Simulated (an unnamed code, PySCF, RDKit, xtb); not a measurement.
# Which structure has the formula CuGeO+?

Given the formula CuGeO+ (charge +1) and nothing else, which arrangement of the atoms is the most stable in the gas at 298.15 K, and what are its properties?

The funnel: GFN2-xTB relaxations, single points with a density functional, relaxations at r2SCAN-D4/def2-TZVP, harmonic vibrations, and a last energy at a higher level. All values are calculated.

7 further runs of the same task are left out: 7 set aside as unsound or not needed.

**1. Candidates**

All bonding patterns within simple valence rules are listed by program: one Lewis structure each, at most two rings and one unusual centre or charged pair. O–O, O–halogen and N–halogen bonds and N–N–N chains are not drawn. That gives 3 candidates.

```tsv
label	SMILES	spin
c068	[O]=[Ge+][Cu]	singlet
c424	[Cu][O+]=[Ge]	triplet
c916	[Cu][O+]=[Ge]	singlet
```

Candidates are built by distance geometry, with a force field where one applies, in up to four conformers (letters a to d). 2 starts with atoms placed at random are added, to find patterns that the rules miss.

**2. Search with GFN2-xTB**

All 6 starts are relaxed the same way. One of them, c429 (atoms placed at random), in full:

Input file start.xyz:

```xyz
3
c429
Cu     1.120670    -0.502080    -0.365340
Ge    -0.747580     0.114340     0.605700
O     -1.186130    -0.394400    -1.117990
```

Launch:

```sh
$ xtb start.xyz --gfn 2 --opt --chrg 1
```

The log of the run, cut to the lines that bear on the results:

```text
* xtb version 6.7.1
[...]
          :  # basis functions                  24          :
[...]
          :  # electrons                        20          :
[...]
          :  Hamiltonian                  GFN2-xTB          :
[...]
          :  net charge                          1          :
          :  unpaired electrons                  0          :
[...]
   *** convergence criteria satisfied after 18 iterations ***
[...]
   *** GEOMETRY OPTIMIZATION CONVERGED AFTER 16 ITERATIONS ***
[...]
   *** convergence criteria satisfied after 3 iterations ***
[...]
         ::                     SUMMARY                     ::
         :::::::::::::::::::::::::::::::::::::::::::::::::::::
         :: total energy              -9.523461349256 Eh    ::
         :: gradient norm              0.000304423947 Eh/a0 ::
         :: HOMO-LUMO gap              2.927002558075 eV    ::
         ::.................................................::
         :: SCC energy                -9.538859118516 Eh    ::
         :: -> isotropic ES            0.083347373169 Eh    ::
         :: -> anisotropic ES          0.001131448059 Eh    ::
         :: -> anisotropic XC         -0.002253864433 Eh    ::
         :: -> dispersion             -0.001575815992 Eh    ::
         :: repulsion energy           0.015397769260 Eh    ::
         :: add. restraining           0.000000000000 Eh    ::
         :: total charge               1.000000000000 e     ::
         :::::::::::::::::::::::::::::::::::::::::::::::::::::
[...]
        10        2.0000           -0.5864858             -15.9591 (HOMO)
        11                         -0.4789204             -13.0321 (LUMO)
[...]
     #   Z          covCN         q      C6AA      α(0)
     1  29 Cu       0.725     0.719   145.232    27.925
     2  32 Ge       0.789     0.623   269.728    35.140
     3   8 O        1.505    -0.342    19.876     6.012
[...]
     #   Z sym  total        # sym  WBO       # sym  WBO       # sym  WBO
 ---------------------------------------------------------------------------
     1  29 Cu   0.593 --     3 O    0.489     2 Ge   0.105
     2  32 Ge   2.189 --     3 O    2.084     1 Cu   0.105
     3   8 O    2.572 --     2 Ge   2.084     1 Cu   0.489
 ---------------------------------------------------------------------------
[...]
molecular dipole:
                 x           y           z       tot (Debye)
 q only:       -0.089      -0.626      -0.754
   full:       -0.447      -0.514      -0.586       2.284
molecular quadrupole (traceless):
[...]
          | TOTAL ENERGY               -9.523461349256 Eh   |
          | GRADIENT NORM               0.000304423947 Eh/α |
          | HOMO-LUMO GAP               2.927002558075 eV   |
           -------------------------------------------------
[...]
```

**3. What the search left**

6 of the 6 relaxations converged; 3 ended on a minimum already found. 3 distinct structures remain:

```tsv
label	start	SMILES after	spin	energy (kcal/mol)	note
c916a	drawn and random	[Cu][O+]=[Ge]	singlet	0.0	
c068a	drawn	[O]=[Ge+][Cu]	singlet	39.5	
c424b	drawn	[O]1[Cu][Ge]1 ‡	triplet	115.3	bonds changed
```

‡ marks the bonded skeleton alone, with all bonds drawn single: no Lewis structure was assigned that passes a check against the bond lengths.

GFN2-xTB has no spin polarisation, so it can't rank spin states and is rough for open shells.

**4. Screening with a density functional**

A choice of the minima (the low ones first, few conformers of a pattern, up to a cap) and the lowest that fell apart get a single point at r2SCAN-D4/def2-SVP on the tight-binding geometry, and one at HF/STO-3G for comparison. The lowest singlets are also tried as triplets at the same geometry (label ending in t). The first, c916a:

Input file input.yaml:

```yaml
basis:
  gaussian:
    orbitals: def2-SVP
crystal:
  periodic: [false, false, false]
  atoms:
    - {symbol: Cu, position_ang: [-2.696690, 2.425823, -1.653101]}
    - {symbol: Ge, position_ang: [-0.822729, -0.472825, -1.184009]}
    - {symbol: O, position_ang: [-1.687735, 0.865087, -1.400146]}
total_charge: 1
hamiltonian:
  xc: {name: r2SCAN}
  dispersion: d4
scf:
  lower_state_search: off
output:
  orbitals: {seedname: orbitals}
```

Launch:

```sh
$ dft run input.yaml --threads 2 --pin off --max-ram 4350MiB --events-out events.jsonl --progress --plain --runs-dir runs
```

The log of the run, cut to the lines that bear on the results:

```text
Warning: RAYON_NUM_THREADS=2 ignored (pool sized by the plan → 2); use --threads N
Functional definition: r2SCAN
  name "r2SCAN"
[...]
878 factors; their error is unknown
[...]
mean field -103182.94838226 eV, -3791.9034131336 hartree, gradient 8.9e-7 eV, S^2 0.000000; 0 other end points of the search recorded, 0 dependent functions left out
reference -103182.94840410 eV, -3791.9034139363 hartree; 34, 34 occupied and 43, 43 virtual orbitals, 878 factors
Total energy: -103182.96216702 eV, -3791.9039197142 hartree
Checks for a lower state left out: stability, starts, cluster_reference, orbital_swaps, neighbouring_geometries, increment
```

Run time: 1.5 s. Hardware: 2 threads of Intel Xeon Platinum 8259CL at 2.50GHz (Skylake/Cascade Lake), shared host.

Relative energies in kcal/mol, each column from its lowest structure that stays in one piece:

```tsv
label	SMILES	spin	GFN2-xTB	HF/STO-3G	r2SCAN-D4/def2-SVP
c916a	[Cu][O+]=[Ge]	singlet	0.0	67.0	0.0
c068a	[O]=[Ge+][Cu]	singlet	39.5	156.1	37.4
c916at	[Cu][O+]=[Ge]	triplet	–	–	60.8
c424b	[O]1[Cu][Ge]1 ‡	triplet	115.3	0.0	75.1
c068at	[O]=[Ge+][Cu]	triplet	–	–	112.8
```

‡ marks the bonded skeleton alone, with all bonds drawn single: no Lewis structure was assigned that passes a check against the bond lengths.

**5. Third filter: density-functional geometries**

3 candidates are relaxed at r2SCAN-D4/def2-TZVP (chosen among the lowest in one piece, with other spins of them). The first, c916a:

Input file input.yaml:

```yaml
crystal:
  periodic: [false, false, false]
  atoms:
    - {symbol: Cu, position_ang: [-2.696690, 2.425823, -1.653101]}
    - {symbol: Ge, position_ang: [-0.822729, -0.472825, -1.184009]}
    - {symbol: O, position_ang: [-1.687735, 0.865087, -1.400146]}
basis:
  gaussian:
    orbitals: def2-TZVP
total_charge: 1
hamiltonian:
  xc: r2scan
  dispersion: d4
scf:
  lower_state_search: "off"
relax:
  f_tol: 0.003
```

Launch:

```sh
$ dft run input.yaml --threads 2 --pin off --max-ram 4350MiB --events-out events.jsonl --progress --plain --runs-dir runs
```

The log of the run, cut to the lines that bear on the results:

```text
Warning: RAYON_NUM_THREADS=2 ignored (pool sized by the plan → 2); use --threads N
[...]
[... 2 set-up lines as earlier in the session ...]
[...]
962 factors; their error is unknown
[...]
mean field -103199.00174911 eV, -3792.4933634838 hartree, gradient 7.4e-7 eV, S^2 0.000000; 0 other end points of the search recorded, 0 dependent functions left out
[...]
reference -103199.00176074 eV, -3792.4933639114 hartree; 34, 34 occupied and 90, 90 virtual orbitals, 962 factors
relax step   1: F+E_penalty+E_count = -103199.01551202 eV  Δ(F+E_penalty+E_count) = +0.000e0 eV  max|allowed force component| = 2.449e0 eV/Å  Δτ_max = 0.0000 Å  (20 SCF iters, accepted)
[...]
relax step   4: F+E_penalty+E_count = -103199.09048230 eV  Δ(F+E_penalty+E_count) = -4.972e-5 eV  max|allowed force component| = 6.771e-3 eV/Å  Δτ_max = 0.0011 Å  (24 SCF iters, accepted)
[...]
relax step   5: F+E_penalty+E_count = -103199.09048314 eV  Δ(F+E_penalty+E_count) = -8.391e-7 eV  max|allowed force component| = 2.769e-4 eV/Å  Δτ_max = 0.0001 Å  (13 SCF iters, accepted)
Total energy: -103199.09049485 eV, -3792.4966248299 hartree
Atom 0 at    -2.684889     2.407555    -1.650077 Å, force     0.000079    -0.000134     0.000074 eV/Å
Atom 1 at    -0.815006    -0.484786    -1.182004 Å, force    -0.000187     0.000277     0.000012 eV/Å
Atom 2 at    -1.707259     0.895316    -1.405175 Å, force     0.000108    -0.000143    -0.000086 eV/Å
Dipole moment:    -0.114246     0.176738    -0.028705 e Å
Checks for a lower state left out: stability, starts, cluster_reference, orbital_swaps, neighbouring_geometries, increment
```

It took 11 s on 2 threads of Intel Xeon Platinum 8259CL at 2.50GHz (Skylake/Cascade Lake), shared host.

Energy change by step (eV): 0.0000, -0.0551, -0.0749, -0.0750, -0.0750.

After the run. Bond lengths: Cu1–O3 1.817 Å, Ge2–O3 1.658 Å. Angles: Cu1–O3–Ge2 180.0°.

**6. After refinement**

```tsv
label	spin	r2SCAN-D4/def2-SVP (kcal/mol)	r2SCAN-D4/def2-TZVP, relaxed (kcal/mol)	time
c916a	singlet	0.0	0.0	11 s
c068a	singlet	37.4	35.0	11 s
c916at	triplet	60.8	58.6	1.7 min
```

c916a: Bond lengths: Cu1–O3 1.817 Å, Ge2–O3 1.658 Å. Angles: Cu1–O3–Ge2 180.0°.

c068a: Bond lengths: Cu1–Ge2 2.269 Å, Ge2–O3 1.603 Å. Angles: Cu1–Ge2–O3 180.0°.

c916at: Bond lengths: Cu1–O3 1.869 Å, Ge2–O3 1.665 Å. Angles: Cu1–O3–Ge2 180.0°.

**7. Are they minima? Harmonic frequencies**

The lowest few in one piece go on as finalists. Harmonic vibrations at r2SCAN-D4/def2-TZVP test each finalist and give the zero-point energy and the thermal terms. The first, c916a:

Input file input.yaml:

```yaml
crystal:
  periodic: [false, false, false]
  atoms:
    - {symbol: Cu, position_ang: [0.000000, 0.000000, -1.764369]}
    - {symbol: Ge, position_ang: [0.000000, 0.000000, 1.711432]}
    - {symbol: O, position_ang: [0.000000, 0.000000, 0.052938]}
basis:
  gaussian: {orbitals: def2-TZVP}
total_charge: 1
hamiltonian: {xc: {name: r2SCAN}, dispersion: d4}
scf: {lower_state_search: "off"}
phonons: {}
```

Launch:

```sh
$ dft run input.yaml --threads 2 --pin off --max-ram 4350MiB --events-out events.jsonl --progress --plain --runs-dir runs
```

The log of the run, cut to the lines that bear on the results:

```text
Warning: RAYON_NUM_THREADS=2 ignored (pool sized by the plan → 2); use --threads N
[... 2 set-up lines as earlier in the session ...]
[...]
962 factors; their error is unknown
[...]
mean field -103199.07676158 eV, -3792.4961201416 hartree, gradient 2.6e-6 eV, S^2 0.000000; 0 other end points of the search recorded, 0 dependent functions left out
[...]
reference -103199.07677330 eV, -3792.4961205721 hartree; 34, 34 occupied and 90, 90 virtual orbitals, 962 factors
[...]
962 factors; their error is unknown
mean field -103199.07676114 eV, -3792.4961201252 hartree, gradient 1.2e-6 eV, S^2 0.000000; 0 other end points of the search recorded, 0 dependent functions left out
[...]
reference -103199.07677285 eV, -3792.4961205558 hartree; 34, 34 occupied and 90, 90 virtual orbitals, 962 factors
[...]
962 factors; their error is unknown
[...]
reference -103199.07660922 eV, -3792.4961145424 hartree; 34, 34 occupied and 90, 90 virtual orbitals, 962 factors
[...]
962 factors; their error is unknown
mean field -103199.07660020 eV, -3792.4961142107 hartree, gradient 1.6e-6 eV, S^2 0.000000; 0 other end points of the search recorded, 0 dependent functions left out
[...]
reference -103199.07661192 eV, -3792.4961146414 hartree; 34, 34 occupied and 90, 90 virtual orbitals, 962 factors
Total energy: -103199.09049486 eV, -3792.4966248303 hartree
Atom 0 at     0.000000     0.000000    -1.764369 Å, force     0.000000     0.000000     0.000153 eV/Å
Atom 1 at     0.000000     0.000000     1.711432 Å, force     0.000000    -0.000000    -0.000329 eV/Å
Atom 2 at     0.000000     0.000000     0.052938 Å, force    -0.000000    -0.000000     0.000177 eV/Å
Dipole moment:    -0.000000    -0.000000    -0.212397 e Å
Vibrations: 109.13 109.13 288.45 1007.93 cm⁻¹, zero-point energy 0.093896 eV
Checks for a lower state left out: stability, starts, cluster_reference, orbital_swaps, neighbouring_geometries, increment
```

Wall time 39 s (2 threads of Intel Xeon Platinum 8259CL at 2.50GHz (Skylake/Cascade Lake), shared host).

**8. Thermal terms of the finalists**

At 298.15 K and 1 atm, ideal gas, rigid rotor and harmonic oscillator:

```tsv
label	SMILES	spin	point group	lowest mode (cm⁻¹)	zero-point (kcal/mol)	G − E (kcal/mol)
c916a	[Cu][O+]=[Ge]	singlet	C∞v	109	2.2	-14.9
c068a	[O]=[Ge+][Cu]	singlet	C∞v	109	2.2	-14.7
c916at	[Cu][O+]=[Ge]	triplet	C∞v	98	2.1	-15.7
```

**9. Energies at the top level**

Each finalist gets a single point at CCSD(T)/def2-TZVPP.

c916a, CCSD(T)/def2-TZVPP:

Edit input.yaml of step 7 so:

```diff
@@ -7,6 +7,7 @@
 basis:
-  gaussian: {orbitals: def2-TZVP}
+  gaussian:
+    orbitals: def2-TZVPP
 total_charge: 1
-hamiltonian: {xc: {name: r2SCAN}, dispersion: d4}
-scf: {lower_state_search: "off"}
-phonons: {}
+correlation:
+  method: ccsd_t
+  frozen_orbitals: {Cu: 5, Ge: 9, O: 1}
```

Launch:

```sh
$ dft run input.yaml --threads 2 --pin off --max-ram 4350MiB --events-out events.jsonl --progress --plain --runs-dir runs
```

The log of the run, cut to the lines that bear on the results:

```text
Warning: RAYON_NUM_THREADS=2 ignored (pool sized by the plan → 2); use --threads N
Functional definition: HF
  name "HF"
[...]
982 factors; integrals over basis functions are off by at most 1.4e-3 eV
[...]
mean field -103104.50519445 eV, -3789.0206791525 hartree, gradient 2.0e-6 eV, S^2 0.000000; 2 other end points of the search recorded, 0 dependent functions left out
15 core orbitals not correlated: weight in the atoms' cores, before any rotation towards them, 1.000 or more for the frozen orbitals, at most 0.000 for the correlated occupied ones
reference -103104.50519445 eV, -3789.0206791525 hartree; 19, 19 occupied and 109, 109 virtual orbitals, 982 factors
second order -34.89003846 eV of doubles, -0.00000000 eV of singles
cycle   1  -29.60733348 eV  change     5.3e0 eV  update   2.5e-1
[...]
cycle  17  -31.73593131 eV  change   -1.9e-5 eV  update   6.0e-6
perturbative correction -1.07328933 eV, -0.0394426554 hartree
Total energy: -103137.31441509 eV, -3790.2263957721 hartree
```

Wall time 18 s (2 threads of Intel Xeon Platinum 8259CL at 2.50GHz (Skylake/Cascade Lake), shared host); peak memory 0.66 GiB.

**10. c068a at CCSD(T)/def2-TZVPP**

Input file input.yaml:

```yaml
crystal:
  periodic: [false, false, false]
  atoms:
    - {symbol: Cu, position_ang: [0.000000, 0.000000, -2.046651]}
    - {symbol: Ge, position_ang: [0.000000, 0.000000, 0.221865]}
    - {symbol: O, position_ang: [0.000000, 0.000000, 1.824786]}
basis:
  gaussian:
    orbitals: def2-TZVPP
total_charge: 1
magnetization:
  spin_polarized: false
correlation:
  method: ccsd_t
  frozen_orbitals: {Cu: 5, Ge: 9, O: 1}
```

Launch:

```sh
$ dft run input.yaml --threads 2 --pin off --max-ram 4350MiB --events-out events.jsonl --progress --plain --runs-dir runs
```

The log of the run, cut to the lines that bear on the results:

```text
Warning: RAYON_NUM_THREADS=2 ignored (pool sized by the plan → 2); use --threads N
[... 2 set-up lines as earlier in the session ...]
[...]
984 factors; integrals over basis functions are off by at most 1.5e-3 eV
[...]
mean field -103102.18350402 eV, -3788.9353586028 hartree, gradient 2.8e-6 eV, S^2 0.000000; 0 other end points of the search recorded, 0 dependent functions left out
15 core orbitals not correlated: weight in the atoms' cores, before any rotation towards them, 1.000 or more for the frozen orbitals, at most 0.000 for the correlated occupied ones
reference -103102.18350402 eV, -3788.9353586028 hartree; 19, 19 occupied and 109, 109 virtual orbitals, 984 factors
second order -35.79406062 eV of doubles, -0.00000000 eV of singles
cycle   1  -29.88275461 eV  change     5.9e0 eV  update   2.8e-1
[...]
cycle  15  -32.29414540 eV  change    1.3e-5 eV  update   1.2e-5
perturbative correction -1.28365192 eV, -0.0471733378 hartree
Total energy: -103135.76130134 eV, -3790.1693198943 hartree
```

Run time: 12 s. Hardware: 2 threads of Intel Xeon Platinum 8259CL at 2.50GHz (Skylake/Cascade Lake), shared host; peak memory 0.65 GiB.

**11. The ranking**

Energies in kcal/mol from c916a; G adds the thermal terms to the CCSD(T)/def2-TZVPP energy. The columns left of the relaxed level are at the tight-binding geometries.

```tsv
label	SMILES	spin	r2SCAN-D4/def2-SVP	r2SCAN-D4/def2-TZVP	HF/def2-TZVPP	MP2/def2-TZVPP	CCSD(T)/def2-TZVPP	G	share at equilibrium	T1
c916a	[Cu][O+]=[Ge]	singlet	0.0	0.0	0.0	0.0	0.0	0.0	100.0 %	0.024
c068a	[O]=[Ge+][Cu]	singlet	37.4	35.0	53.5	32.7	35.8	36.0	< 0.1 %	0.025
c916at	[Cu][O+]=[Ge]	triplet	60.8	58.6	12.1	99.8	65.8	64.9	< 0.1 %	0.020
```

Lowest found: c916a, `[Cu][O+]=[Ge]`, a singlet of point group C∞v. Bond lengths: Cu1–O3 1.817 Å, Ge2–O3 1.658 Å. Angles: Cu1–O3–Ge2 180.0°.

```xyz
3

Cu    0.0000    0.0000   -1.7644
Ge    0.0000    0.0000    1.7114
O     0.0000    0.0000    0.0529
```

**12. Density, orbitals and dipole (PBE0/def2-TZVPD)**

Input file input.yaml:

```yaml
crystal:
  periodic: [false, false, false]
  atoms:
    - symbol: Cu
      position_ang: [0.000000, 0.000000, -1.764369]
    - symbol: Ge
      position_ang: [0.000000, 0.000000, 1.711432]
    - symbol: O
      position_ang: [0.000000, 0.000000, 0.052938]
basis:
  gaussian:
    orbitals: def2-TZVPD
total_charge: 1
hamiltonian:
  xc: {name: PBE0}
output: {forces: true, orbitals: {seedname: orbitals}}
```

Launch:

```sh
$ dft run input.yaml --threads 2 --pin off --max-ram 4350MiB --events-out events.jsonl --progress --plain --runs-dir runs
```

The log of the run, cut to the lines that bear on the results:

```text
Warning: RAYON_NUM_THREADS=2 ignored (pool sized by the plan → 2); use --threads N
Functional definition: PBE0
  name "PBE0"
[...]
1158 factors; their error is unknown
[...]
mean field -103184.91653568 eV, -3791.9757414378 hartree, gradient 4.0e-5 eV, S^2 0.000000; 0 other end points of the search recorded, 0 dependent functions left out
[...]
reference -103184.91656812 eV, -3791.9757426299 hartree; 34, 34 occupied and 108, 108 virtual orbitals, 1158 factors
Total energy: -103184.91656812 eV, -3791.9757426299 hartree
Atom 0 at     0.000000     0.000000    -1.764369 Å, force     0.000000    -0.000000    -0.407708 eV/Å
Atom 1 at     0.000000     0.000000     1.711432 Å, force    -0.000000    -0.000000    -0.270049 eV/Å
Atom 2 at     0.000000     0.000000     0.052938 Å, force    -0.000000     0.000000     0.677757 eV/Å
Dipole moment:     0.000000    -0.000000    -0.139615 e Å
```

It took 3.9 s on 2 threads of Intel Xeon Platinum 8259CL at 2.50GHz (Skylake/Cascade Lake), shared host; peak memory 0.38 GiB.

**13. Frequencies after a tight-binding relaxation (GFN2-xTB)**

Input file start.xyz:

```xyz
3
c916a
Cu     0.000000     0.000000    -1.764369
Ge     0.000000     0.000000     1.711432
O      0.000000     0.000000     0.052938
```

Launch:

```sh
$ xtb start.xyz --gfn 2 --ohess tight --chrg 1
```

The log of the run, cut to the lines that bear on the results:

```text
* xtb version 6.7.1
[...]
          :  # basis functions                  24          :
[...]
          :  # electrons                        20          :
[...]
          :  Hamiltonian                  GFN2-xTB          :
[...]
          :  net charge                          1          :
          :  unpaired electrons                  0          :
[...]
   *** convergence criteria satisfied after 14 iterations ***
[...]
   *** GEOMETRY OPTIMIZATION CONVERGED AFTER 8 ITERATIONS ***
[...]
   *** convergence criteria satisfied after 3 iterations ***
[...]
         ::                     SUMMARY                     ::
         :::::::::::::::::::::::::::::::::::::::::::::::::::::
         :: total energy              -9.523461442433 Eh    ::
         :: gradient norm              0.000042301896 Eh/a0 ::
         :: HOMO-LUMO gap              2.925676203300 eV    ::
         ::.................................................::
         :: SCC energy                -9.538829960876 Eh    ::
         :: -> isotropic ES            0.083353072076 Eh    ::
         :: -> anisotropic ES          0.001133369363 Eh    ::
         :: -> anisotropic XC         -0.002258438069 Eh    ::
         :: -> dispersion             -0.001575799985 Eh    ::
         :: repulsion energy           0.015368518442 Eh    ::
         :: add. restraining           0.000000000000 Eh    ::
         :: total charge               1.000000000000 e     ::
         :::::::::::::::::::::::::::::::::::::::::::::::::::::
[...]
        10        2.0000           -0.5864748             -15.9588 (HOMO)
        11                         -0.4789581             -13.0331 (LUMO)
[...]
     #   Z          covCN         q      C6AA      α(0)
     1  29 Cu       0.725     0.719   145.221    27.923
     2  32 Ge       0.789     0.623   269.726    35.139
     3   8 O        1.505    -0.342    19.876     6.012
[...]
molecular dipole:
                 x           y           z       tot (Debye)
 q only:       -0.000      -0.000      -0.486
   full:        0.000       0.000      -0.075       0.191
molecular quadrupole (traceless):
[...]
          | TOTAL ENERGY               -9.523461442433 Eh   |
          | TOTAL ENTHALPY             -9.515092113985 Eh   |
          | TOTAL FREE ENERGY          -9.547342658467 Eh   |
          | GRADIENT NORM               0.000042367914 Eh/α |
[...]
```

[end of part 1 of 2]
